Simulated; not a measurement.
# GaF (Pm-3m): a series of runs

The runs below take GaF through relaxation of cell and atoms, with PBE+D3(BJ)-ATM, PBE+D4.

All numbers are computed with an electronic-structure code; they aren't measurements. Logs are shortened: lines on timing, memory, paths and dates and some standing lists are left out, and cuts for length are marked.

**1. The structure**

Symmetry: Pm-3m, No. 221, cubic system. The conventional cell has a = 3.166 Å, b = 3.166 Å, c = 3.166 Å, α = 90.00°, β = 90.00°, γ = 90.00°. Ga (site symmetry m-3m) is surrounded by 8 F at 2.74 Å. Around F (site symmetry m-3m) lie 8 Ga at 2.74 Å.

The cell was built by a generator and needn't be a form met in nature.

**2. Relaxation of cell and atoms, PBE+D3(BJ)-ATM**

The input, input.yaml:

```yaml
crystal:
  lattice:
    - [3.16592, 0.0, 0.0]
    - [0.0, 3.16592, 0.0]
    - [0.0, 0.0, 3.16592]
  atoms:
    - { symbol: Ga, position: [0.0, 0.0, 0.0] }
    - { symbol: F, position: [0.5, 0.5, 0.5] }
hamiltonian:
  xc: pbe
  pseudopotentials: { kind: paw }
  dispersion: d3bjatm
kpoints:
  mp_grid: { grid: [8, 8, 8] }
scf:
  occupations: { method: fermi_dirac, width: 0.05 }
output:
  forces: true
  stress: true
  eigenvalues: true
  write_density: true
  write_potential: true
  elf: true
  volumetric_format: npy
relax:
  f_tol: 0.01
  max_steps: 40
  cell: { stress_tol: 0.05 }
```

Potentials or basis: built-in PAW.

On the command line:

```
> dft run input.yaml --threads 2 --pin off --max-ram 5632MiB --backend cpu --events-out ev --progress --plain --runs-dir out
```

Standard output:

```text
Warning: RAYON_NUM_THREADS=2 ignored (pool sized by the plan → 2); use --threads N
Engine: dft, aarch64-unknown-linux-gnu
Pseudopotentials: kind: paw
Pseudopotential: Ga, paw, valence charge 13, recommended cutoff 420 eV (normal), Ga.paw
Pseudopotential: F, paw, valence charge 7, recommended cutoff 420 eV (normal), F.paw
Functional definition: PBE
  parameter kappa = 0.804
  parameter beta = 0.06672455060314922
  exchange = pbe_x(kappa = kappa, mu = beta*pi^2/3)
  correlation = pbe_c(beta = beta)
Crystal: 2 atoms, lattice volume = 31.732 Å³
Basis set: ecut = 420 eV, 619 PW (Γ), exchange–correlation on 48×48×48 points (8 copies of the dense FFT grid, shifted against one another)
Bands: 14, of which v1, the nominal top of the filled ones, is band 10 counted from 1 (9 counted from 0)
Symmetry: 48 space group operations
Space group: Pm-3m (ITA 221), of the structure as read, at distance tolerance 3.2e-5 Å
k-points: 35 of 512
Non-local potential: Ga, projectors of the file, l = 0: 2, l = 1: 2, l = 2: 3, l = 3: 1
Non-local potential: F, projectors of the file, l = 0: 2, l = 1: 2, l = 2: 1
PAW form: soft (Blöchl's): semilocal exchange-correlation on the pseudo side does not see the compensation charge
PAW one-centre angular grid: Ga, 590 points (default); XC on 64 Gauss nodes
PAW one-centre angular grid: F, 110 points (default); XC on 64 Gauss nodes
Initial density: superposition of atomic densities (neutral atoms: chi_scale 0, normalization atom), corrected by the library's trained network
Initial wavefunctions: pseudopotential atomic-orbital guess
Functional: x = pbe(κ = 0.804, μ = 0.2195149727645171), c = pbe(β = 0.06672455060314922)
SCF iter   1: F=—  HF=-4591.608397 eV  |F-HF|=—  |Δ(HF+E_count)|=         —  Δρ=1.00e-3  dr2=1.93e-4  ethr=1.77e-3  ⟨swp⟩=5.7  Hψ=2425  notcnv=0
preconditioner: auto → none  [insulator: Δε(μ)=0.336 eV  Ē_g=17.717 eV  σ=0.050 eV  W_gap=0.92  n_scr=6 (ndim 8)  ℏωp=29.5 eV  f_vac=0.000  D(μ)=0.01/eV (n_scr^D=0)  ε∞_Penn≈3.8]
SCF iter   2: F=—  HF=-4591.608415 eV  |F-HF|=—  |Δ(HF+E_count)|=   1.84e-5  Δρ=7.28e-4  dr2=4.83e-5  ethr=9.67e-7  ⟨swp⟩=2.1  Hψ=1106  notcnv=0
SCF iter   3: F=—  HF=-4591.608481 eV  |F-HF|=—  |Δ(HF+E_count)|=   6.61e-5  Δρ=2.19e-4  dr2=7.36e-6  ethr=2.41e-7  ⟨swp⟩=2.0  Hψ=793  notcnv=0
SCF iter   4: F=—  HF=-4591.608507 eV  |F-HF|=—  |Δ(HF+E_count)|=   2.53e-5  Δρ=4.25e-5  dr2=5.54e-7  ethr=3.68e-8  ⟨swp⟩=2.0  Hψ=804  notcnv=0
iter 5 did not close the SCF: its close was put off for the readings that it lacked (scf_convergence_deferred on its scf_iter line)
SCF iter   5: F=-4591.608507 eV  HF=-4591.608507 eV  |F-HF|=2.60e-8  |Δ(HF+E_count)|=   4.43e-9  Δρ=1.44e-5  dr2=2.97e-8  ethr=2.77e-9  ⟨swp⟩=2.0  Hψ=805  notcnv=0
[... 111 lines left out ...]
SCF iter   6: F=-4591.645974 eV  HF=-4591.645974 eV  |F-HF|=9.09e-13  |Δ(HF+E_count)|=  1.18e-11  Δρ=1.31e-8  dr2=2.32e-14  ethr=1.00e-12  ⟨swp⟩=3.5  Hψ=1867  notcnv=0
WARN: dispersion: an atom stands within reach of a switch of its C6 between two reference coordination numbers of its element: through that C6 alone, e_disp changes by 0.025 eV or more while the distances to its neighbours run over a stretch of 0.05 Å that contains this geometry (sites counted from 0 in the run's list of atoms or, in a supercell that it derives, in that cell's: here a list of 2) — site 0 (Ga): coordination number 1.345 (about 1.09 to 1.60 with every neighbour 0.05 Å farther or nearer), switch near 1.446 between the references 0.960 (weight 0.69) and 1.931 (weight 0.31), e_disp changing by some 0.08 eV. This is how the published method behaves, and the energy and the forces stay consistent. Where you compare this geometry's total energy with another's, compare their components.e_disp too, and, where the geometries are yours to choose, keep both on one side of the switch, which a site's coordination number tells: a relaxation that ends in reach of it can search the other side under relax.adjacent_minimum: search, except where no move that the cell, the constraints and the symmetry allow carries the atom there
SCF 9 converged in 6 iterations: F = -4591.645974 eV  dr2 = 2.32e-14
relax step   9: F+E_penalty+E_count = -4591.64597395 eV  Δ(F+E_penalty+E_count) = -8.804e-4 eV  max|allowed force component| = 4.142e-30 eV/Å  Δτ_max = 0.0000 Å  P = -0.004 GPa  Ω = 37.314 Å³  stress off target by 4.06e-3 GPa  SCF on the basis re-selected at this cell (its energy is not comparable with the rows above)  (6 SCF iters)
basis re-selected at this cell: Δ(F+E_penalty+E_count) = -8.804e-4 eV, ΔP = +0.008 GPa vs the last step (what re-selecting the basis moved, of the pressure what is left beyond the Pulay correction that the steps carried, after the strain that the cell walked since its last selection, with what the two solves' SCF thresholds leave and, on support functions, any second-order correction that the steps lacked; it is no measure of the basis error at this ecutwfc). This SCF's stress stands 4.06e-3 GPa from its target on what of the cell is left free (relax.cell.stress_tol is 5.00e-2 GPa) and its largest allowed force component is 4.14e-30 eV/Å (relax.f_tol is 1.00e-2 eV/Å): within both
SCF converged after 6 iterations
Free energy (F): -4591.645974 eV
Harris-Foulkes:  -4591.645974 eV  (|F-HF|=9.09e-13)
Internal energy: -4591.645974 eV  (E = F + TS)
E sigma→0 (E₀):  -4591.645974 eV
Fermi energy:    3.900212 eV
--- Per-component energies (eV) ---
  E_band       = -129.498276
  E_kinetic    = 315.798434
  E_local      = -2530.936648  (includes V_loc(G=0)·N_el)
  E_nonlocal   = 493.054021
  E_hartree    = 1107.513552
  E_xc         = -148.153270
  E_vxc        = -158.416879  (∫ρ·V_xc dr)
  E_paw        = -2181.333259  (= ΣΔE_a)
  E_vpaw       = -464.026309  (= ΣTr[D̂ρ^β])
  E_aug_tail   = 0.002004  (compensation charges beyond the density's cutoff)
  E_ewald      = -1647.140985
  E_disp       = -0.449822  (pairwise vdW)
  E_smearing   = -0.000000  (= −TS)
  E_closure    = 0.000000  (closes the sum)
  Σ components = -4591.645974   (vs F -4591.645974, Δ=0.00e0)
--- Forces (eV/Å), atoms counted from 1 ---
  atom   1  Ga     0.00000000     0.00000000    -0.00000000
  atom   2  F      0.00000000     0.00000000     0.00000000
  max |Σ_I F_I| component: 8.55e-30 eV/Å
--- Stress (GPa, compression-positive) ---
       -0.004062      -0.000000      -0.000000
       -0.000000      -0.004062       0.000000
       -0.000000       0.000000      -0.004062
  P = ⅓ Tr σ = -0.0041 GPa (-0.041 kbar)
--- Band table (eV; the first three rows and the last of 35) ---
  k-point 0: bands = ["-17.3593", "-10.2812", "-10.2812", "-10.1740", "-10.1740", "-10.1740", "-1.6278", "1.2888", "1.2888", "1.2888", "11.4295", "11.4295", "11.4295", "13.5675"]
  k-point 1: bands = ["-17.3468", "-10.2804", "-10.2698", "-10.1781", "-10.1781", "-10.1736", "-1.6543", "1.3186", "1.3186", "1.3998", "9.7707", "11.4590", "11.4590", "13.7557"]
  k-point 2: bands = ["-17.3165", "-10.2786", "-10.2426", "-10.1880", "-10.1880", "-10.1728", "-1.7308", "1.3914", "1.3914", "1.7778", "7.5656", "11.5312", "11.5312", "14.3121"]
  k-point 34: bands = ["-17.1474", "-10.2356", "-10.2356", "-10.2356", "-10.1512", "-10.1512", "0.8424", "0.8424", "0.8424", "3.1831", "6.5030", "6.5030", "6.5030", "15.1960"]
--- Relaxed structure (7 steps of the walk, 6 accepted, 2 SCFs on fresh bases) ---
  F+E_penalty+E_count = -4591.64597395 eV   max|allowed force component| = 4.142e-30 eV/Å   (the final SCF, on the basis selected at the relaxed cell)
  cell:  # Å, volume = 37.3144 Å³
    - [3.341634720922597, 2.1877360462023757e-33, -9.589526181428112e-34]
    - [2.1877360462023757e-33, 3.341634720922597, 0.0]
    - [-9.589526181428112e-34, 0.0, 3.341634720922597]
  atoms:
    - { symbol: Ga, position: [-6.083318417354913e-35, 1.1406222032540804e-35, 1.5208296043387932e-35] }
    - { symbol: F, position: [0.49999999999999994, 0.49999999999999994, 0.49999999999999994] }
```

rho_z.tsv:

```text
# z_ang	rho[e/angstrom^3]
# format = dft-planar-average/11
# lattice	3.341634721	0.000000000	-0.000000000
# lattice	0.000000000	3.341634721	0.000000000
# lattice	-0.000000000	0.000000000	3.341634721
# sites	2
# site	31	-0.000000000	0.000000000	0.000000000
# site	9	1.670817360	1.670817360	1.670817360
0.000000	1.563713e0
0.139235	1.309814e0
0.278470	8.077919e-1
0.417704	4.302327e-1
0.556939	2.499987e-1
0.696174	1.798037e-1
[... 16 lines left out ...]
3.063165	8.077919e-1
3.202400	1.309814e0
```

v_z.tsv:

```text
# z_ang	v_es[eV]	v_tot[eV]
# format = dft-planar-average/11
# xc	pbe
# density_cutoff_ev	1680
# datasets	Ga=:simpson_from_first_knot:soft	F=:simpson_from_first_knot:soft
# lattice	3.341634721	0.000000000	-0.000000000
# lattice	0.000000000	3.341634721	0.000000000
# lattice	-0.000000000	0.000000000	3.341634721
# sites	2
# site	31	-0.000000000	0.000000000	0.000000000
# site	9	1.670817360	1.670817360	1.670817360
0.000000	-2.086610e-1	-9.806058e0
0.139235	-3.920451e-2	-9.499007e0
0.278470	4.736368e-1	-8.741063e0
0.417704	1.304842e0	-7.612520e0
0.556939	2.452289e0	-6.096115e0
0.696174	3.838318e0	-4.407336e0
[... 16 lines left out ...]
3.063165	4.736368e-1	-8.741063e0
3.202400	-3.920451e-2	-9.499007e0
```

It took 6 s on 2 threads of Arm Neoverse V2, shared host; peak memory 0.3 GiB.

What came out:

- Free energy: -4591.6460 eV
- Relaxed volume: 18.66 Å³/atom
- Relaxed cell: a = 3.342 Å, b = 3.342 Å, c = 3.342 Å, α = 90.00°, β = 90.00°, γ = 90.00°
- Space group after relaxing (to 0.05 Å): Pm-3m (No. 221)
- Energy gained by relaxing: 18.7 meV/atom
- Ionic steps: 8
- Pressure after relaxing: 0.0 GPa
- Band gap on the k mesh: 1.46 eV, indirect (least direct gap 1.55 eV)

Step by step:
```
step  energy change (eV)  largest force (eV/Å)  volume (Å³)
   1              0.0000                0.0000        31.73
   2             -0.0040                0.0000        36.60
   3             -0.0043                0.0000        36.83
   4             -0.0042                0.0000        36.93
   5             -0.0358                0.0000        36.93
   6             -0.0367                0.0000        37.27
   7             -0.0366                0.0000        37.31
   8             -0.0375                0.0000        37.31
```

Final structure:
```yaml
crystal:
  lattice:
    - [3.34163, 0.00000, 0.00000]
    - [0.00000, 3.34163, 0.00000]
    - [0.00000, 0.00000, 3.34163]
  atoms:
    - { symbol: Ga, position: [0.00000, 0.00000, 0.00000] }
    - { symbol: F, position: [0.50000, 0.50000, 0.50000] }
```

Levels at points of the mesh, in eV from the valence-band top:
```tsv
k point	band 8	band 9	band 10	band 11	band 12	band 13
(0.00, 0.00, 0.00)	-1.89	-1.89	-1.89	8.25	8.25	8.25
(0.00, 0.00, -0.50)	-1.69	-1.69	-0.09	1.46	8.45	8.45
(0.00, -0.50, -0.50)	-3.01	-1.95	-1.61	4.07	4.07	9.59
(-0.50, -0.50, -0.50)	-2.34	-2.34	0.00	3.32	3.32	3.32
```

Caveat: the volume moved by over 15 %; the plane-wave basis is chosen anew once the cell has moved, so the energies of steps on either side of that aren't comparable; the pressure holds a Pulay correction of +0.3 GPa for the finite cutoff. A k mesh can miss the band edges.

(Part 1 of 2 ends here.)
